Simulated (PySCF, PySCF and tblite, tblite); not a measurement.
# C₆H₁₁N: a path driven as pyramidal inversion, and NMR exchange

How fast is pyramidal inversion in C₆H₁₁N (`C=C1CCNCC1`), and when do the exchanging lines merge?

Programs: PySCF 2.14.0 with density-fitted response routines of our own, and tblite 0.8.0. All values are computed, except where a source is named. Atoms count from 0 throughout.

## 1. The starting structure

18 atoms, charge 0, multiplicity 1; geometry from: force field or distance geometry start.

Bonds of the start (Å): C0–C1 1.36, C0–H7 1.09, C0–H8 1.09, C1–C2 1.49, C1–C6 1.51, C2–C3 1.54, C2–H10 1.10, C2–H9 1.09, C3–H11 1.11, C3–H12 1.09, C3–N4 1.48, C5–C6 1.54, C5–H14 1.10, C5–H15 1.09, C6–H16 1.10, C6–H17 1.10, N4–C5 1.47, N4–H13 1.03.

## 2. GFN2-xTB relaxation, start minimum

Job settings and geometry (Å):

```
{"job": {"xc": "GFN2-xTB", "basis": "xTB", "kind": "relax"}, "charge": 0, "multiplicity": 1}
C      2.326400    -0.047800     0.319200
C      1.043800    -0.047100    -0.124800
C      0.318400     1.199200    -0.511800
C     -1.066600     1.281800     0.160200
N     -1.876400     0.060500    -0.036700
C     -1.157100    -1.119700     0.454400
C      0.219400    -1.306400    -0.216200
H      2.894400     0.880900     0.396800
H      2.827100    -0.963900     0.614900
H      0.880100     2.100500    -0.259200
H      0.173600     1.198100    -1.606100
H     -0.948800     1.444200     1.247200
H     -1.623500     2.136300    -0.214500
H     -2.019200    -0.054000    -1.049700
H     -1.037900    -1.031200     1.547200
H     -1.770300    -2.005800     0.286700
H      0.731800    -2.158100     0.253300
H      0.076000    -1.561200    -1.272500
```

Run with:

```bash
OMP_NUM_THREADS=1 python ens_run.py task.json out
```

This one command runs the whole study; its stages follow in the order run.

What it wrote:

```text
step      E/eV     max force
  0    -581.04564    1.952
  1    -581.08774    1.456
  2    -581.11209    0.225
  3    -581.12084    0.324
  4    -581.12987    0.279
  5    -581.13329    0.131
  6    -581.13555    0.095
  7    -581.13685    0.132
  8    -581.13772    0.083
  9    -581.13812    0.047
 10    -581.13845    0.043
 11    -581.13884    0.077
 12    -581.13929    0.082
 13    -581.13971    0.050
 14    -581.14011    0.042
 15    -581.14054    0.056
 16    -581.14100    0.073
 17    -581.14142    0.056
 18    -581.14180    0.044
 19    -581.14222    0.047
 20    -581.14277    0.065
 21    -581.14343    0.073
 22    -581.14406    0.051
 23    -581.14459    0.052
 24    -581.14512    0.055
 25    -581.14581    0.078
 26    -581.14669    0.080
 27    -581.14770    0.078
 28    -581.14869    0.096
 29    -581.14951    0.100
 30    -581.15007    0.066
 31    -581.15040    0.046
 32    -581.15059    0.041
 33    -581.15071    0.034
 34    -581.15078    0.022
 35    -581.15081    0.014
 36    -581.15082    0.014
 37    -581.15084    0.012
 38    -581.15087    0.014
 39    -581.15089    0.011
 40    -581.15091    0.013
 41    -581.15093    0.013
 42    -581.15095    0.013
 43    -581.15097    0.012
 44    -581.15099    0.008
 45    -581.15100    0.006
 46    -581.15100    0.005
 47    -581.15100    0.002
```

Gain 0.105 eV; displacement 0.11 Å root mean square.

## 3. Relaxed scan, inversion

Job settings and geometry (Å):

```
{"job": {"xc": "GFN2-xTB", "basis": "xTB", "coordinate": [["t", [13, 3, 5, 4], 0.3333333333333333], ["t", [3, 5, 13, 4], 0.3333333333333333], ["t", [5, 13, 3, 4], 0.3333333333333333]], "kind": "drive"}, "charge": 0, "multiplicity": 1}
C      2.247209    -0.029820     0.419597
C      1.045032    -0.053161    -0.131585
C      0.318379     1.178750    -0.583941
C     -1.027602     1.263329     0.164784
N     -1.831582     0.068709     0.017745
C     -1.113277    -1.110676     0.451565
C      0.229075    -1.302705    -0.283745
H      2.798566     0.887333     0.541091
H      2.733016    -0.928469     0.760680
H      0.910089     2.074651    -0.394274
H      0.119964     1.116458    -1.658845
H     -0.834199     1.400778     1.233104
H     -1.606936     2.117833    -0.193140
H     -2.104866    -0.038944    -0.955726
H     -0.921044    -1.003350     1.523543
H     -1.754912    -1.982397     0.302132
H      0.757273    -2.167027     0.119591
H      0.027058    -1.484974    -1.344232
```

What it wrote:

```text
point  coordinate     E/eV
  0    -27.200     -581.10633
  1    -18.800     -581.00462
  2     -9.700     -580.90665
  3     -0.100     -580.86128
  4      9.400     -580.88751
  5     18.500     -580.96329
  6     26.900     -581.04558
  7     34.200     -581.07774
```

The highest point is number 3, 5.7 kcal/mol above the first.

## 4. Nudged elastic band, leg 1

Changed since step 3:

```diff
@@ -1,2 +1,2 @@
-{"job": {"xc": "GFN2-xTB", "basis": "xTB", "coordinate": [["t", [13, 3, 5, 4], 0.3333333333333333], ["t", [3, 5, 13, 4], 0.3333333333333333], ["t", [5, 13, 3, 4], 0.3333333333333333]], "kind": "drive"}, "charge": 0, "multiplicity": 1}
+{"job": {"xc": "GFN2-xTB", "basis": "xTB", "kind": "neb"}, "charge": 0, "multiplicity": 1}
 C      2.247209    -0.029820     0.419597
```

What it wrote:

```text
image   E - E0 / eV
  0       0.0000
  1       0.0231
  2       0.1196
  3       0.2900
  4       0.2030
  5       0.0932
  6       0.0714
```

The highest point is number 3, 6.7 kcal/mol above the first.

## 5. Saddle search, leg 1

Job settings and geometry (Å):

```
{"job": {"xc": "GFN2-xTB", "basis": "xTB", "kind": "saddle"}, "charge": 0, "multiplicity": 1}
C      2.264607    -0.026107     0.459394
C      1.071828    -0.053271    -0.114379
C      0.363566     1.178481    -0.594199
C     -1.013940     1.271911     0.096568
N     -1.737040     0.053786    -0.076088
C     -1.100777    -1.136439     0.387847
C      0.273595    -1.310005    -0.293871
H      2.810762     0.892389     0.592192
H      2.749095    -0.921586     0.810012
H      0.950824     2.072457    -0.382232
H      0.207562     1.108508    -1.673682
H     -0.845891     1.469982     1.169393
H     -1.587191     2.101935    -0.319116
H     -2.645677     0.037441    -0.486979
H     -0.936940    -1.084566     1.478280
H     -1.735009    -1.998813     0.177421
H      0.797575    -2.167516     0.129516
H      0.113050    -1.488587    -1.360078
```

What it wrote:

```text
step      E/eV     max force
  0    -580.86099   0.0502
  1    -580.86230   0.0412
  2    -580.86233   0.0010
lowest wavenumbers (cm-1): -681.4 112.6 189.2 292.3 391.7 398.1
```

Point group Cs; 1 imaginary mode, 681i cm⁻¹, carried by H13, N4. Steps downhill from it reached both ends.

## 6. Shieldings, start: PBE0/pcSseg-1

Job settings and geometry (Å):

```
{"job": {"kind": "nmr", "xc": "PBE0", "basis": "pcSseg-1", "pop": false}, "charge": 0, "multiplicity": 1}
C      2.247209    -0.029820     0.419597
C      1.045032    -0.053161    -0.131585
C      0.318379     1.178750    -0.583941
C     -1.027602     1.263329     0.164784
N     -1.831582     0.068709     0.017745
C     -1.113277    -1.110676     0.451565
C      0.229075    -1.302705    -0.283745
H      2.798566     0.887333     0.541091
H      2.733016    -0.928469     0.760680
H      0.910089     2.074651    -0.394274
H      0.119964     1.116458    -1.658845
H     -0.834199     1.400778     1.233104
H     -1.606936     2.117833    -0.193140
H     -2.104866    -0.038944    -0.955726
H     -0.921044    -1.003350     1.523543
H     -1.754912    -1.982397     0.302132
H      0.757273    -2.167027     0.119591
H      0.027058    -1.484974    -1.344232
```

What it wrote:

```text
coarse grid: 14400 points
cycle   1  E = -289.5120154603  dE =  8.856e-01  |g| = 4.161e-01  |ddm| = 3.736e+00
cycle   2  E = -289.5131345982  dE = -1.119e-03  |g| = 4.283e-01  |ddm| = 8.724e-01
cycle   3  E = -289.5589079186  dE = -4.577e-02  |g| = 5.137e-02  |ddm| = 4.571e-01
cycle   4  E = -289.5593437799  dE = -4.359e-04  |g| = 2.052e-02  |ddm| = 5.697e-02
cycle   5  E = -289.5594233990  dE = -7.962e-05  |g| = 7.381e-03  |ddm| = 2.450e-02
cycle   6  E = -289.5594354642  dE = -1.207e-05  |g| = 1.155e-03  |ddm| = 7.529e-03
cycle   7  E = -289.5594357415  dE = -2.773e-07  |g| = 5.324e-04  |ddm| = 1.349e-03
final grid: 137336 points
cycle   8  E = -289.6013618031  dE = -4.490e-05  |g| = 8.708e-03  |ddm| = 3.447e-02
cycle   9  E = -289.6013522695  dE =  9.534e-06  |g| = 1.077e-02  |ddm| = 1.821e-02
cycle  10  E = -289.6013810536  dE = -2.878e-05  |g| = 1.679e-03  |ddm| = 1.065e-02
cycle  11  E = -289.6013817154  dE = -6.618e-07  |g| = 3.426e-04  |ddm| = 1.570e-03
cycle  12  E = -289.6013817440  dE = -2.860e-08  |g| = 6.730e-05  |ddm| = 3.277e-04
cycle  13  E = -289.6013817448  dE = -8.049e-10  |g| = 3.293e-05  |ddm| = 9.246e-05
cycle  14  E = -289.6013817451  dE = -2.410e-10  |g| = 3.760e-06  |ddm| = 3.460e-05
converged SCF energy = -289.6013817451

GIAO shielding tensors (ppm)
atom      isotropic    diamagn.    paramagn.     s11        s22        s33       span
  0 C       74.890     251.365    -176.475    -22.609    104.413    142.866    165.476
  1 C       30.256     262.453    -232.196    -94.621     17.631    167.760    262.382
  2 C      143.580     247.085    -103.505    140.185    142.568    147.986      7.801
  3 C      132.235     245.046    -112.811    112.500    130.486    153.719     41.219
  4 N      205.335     320.497    -115.162    181.530    184.341    250.135     68.605
  5 C      132.239     245.040    -112.801    112.490    130.499    153.728     41.238
  6 C      143.590     247.090    -103.501    140.186    142.564    148.018      7.832
  7 H       26.745      31.057      -4.312     23.778     25.419     31.039      7.261
  8 H       26.745      31.058      -4.312     23.778     25.418     31.039      7.261
  9 H       29.588      31.706      -2.117     26.089     28.164     34.510      8.421
 10 H       29.849      30.777      -0.928     27.186     27.630     34.730      7.544
 11 H       29.152      30.085      -0.932     24.449     28.655     34.353      9.903
 12 H       28.419      29.048      -0.629     23.168     27.645     34.445     11.277
 13 H       31.546      32.931      -1.385     24.471     30.588     39.579     15.108
 14 H       29.152      30.084      -0.932     24.445     28.657     34.353      9.908
 15 H       28.419      29.048      -0.629     23.166     27.645     34.444     11.278
 16 H       29.589      31.708      -2.119     26.091     28.165     34.510      8.419
 17 H       29.848      30.776      -0.929     27.183     27.629     34.731      7.548
```

Wall time 17 s (1 thread of Arm Neoverse V2, shared host); peak memory 0.8 GiB.

This run: HOMO -6.18 eV, LUMO 0.41 eV; dipole 0.86 D.

(Part 1 of 2 ends here.)
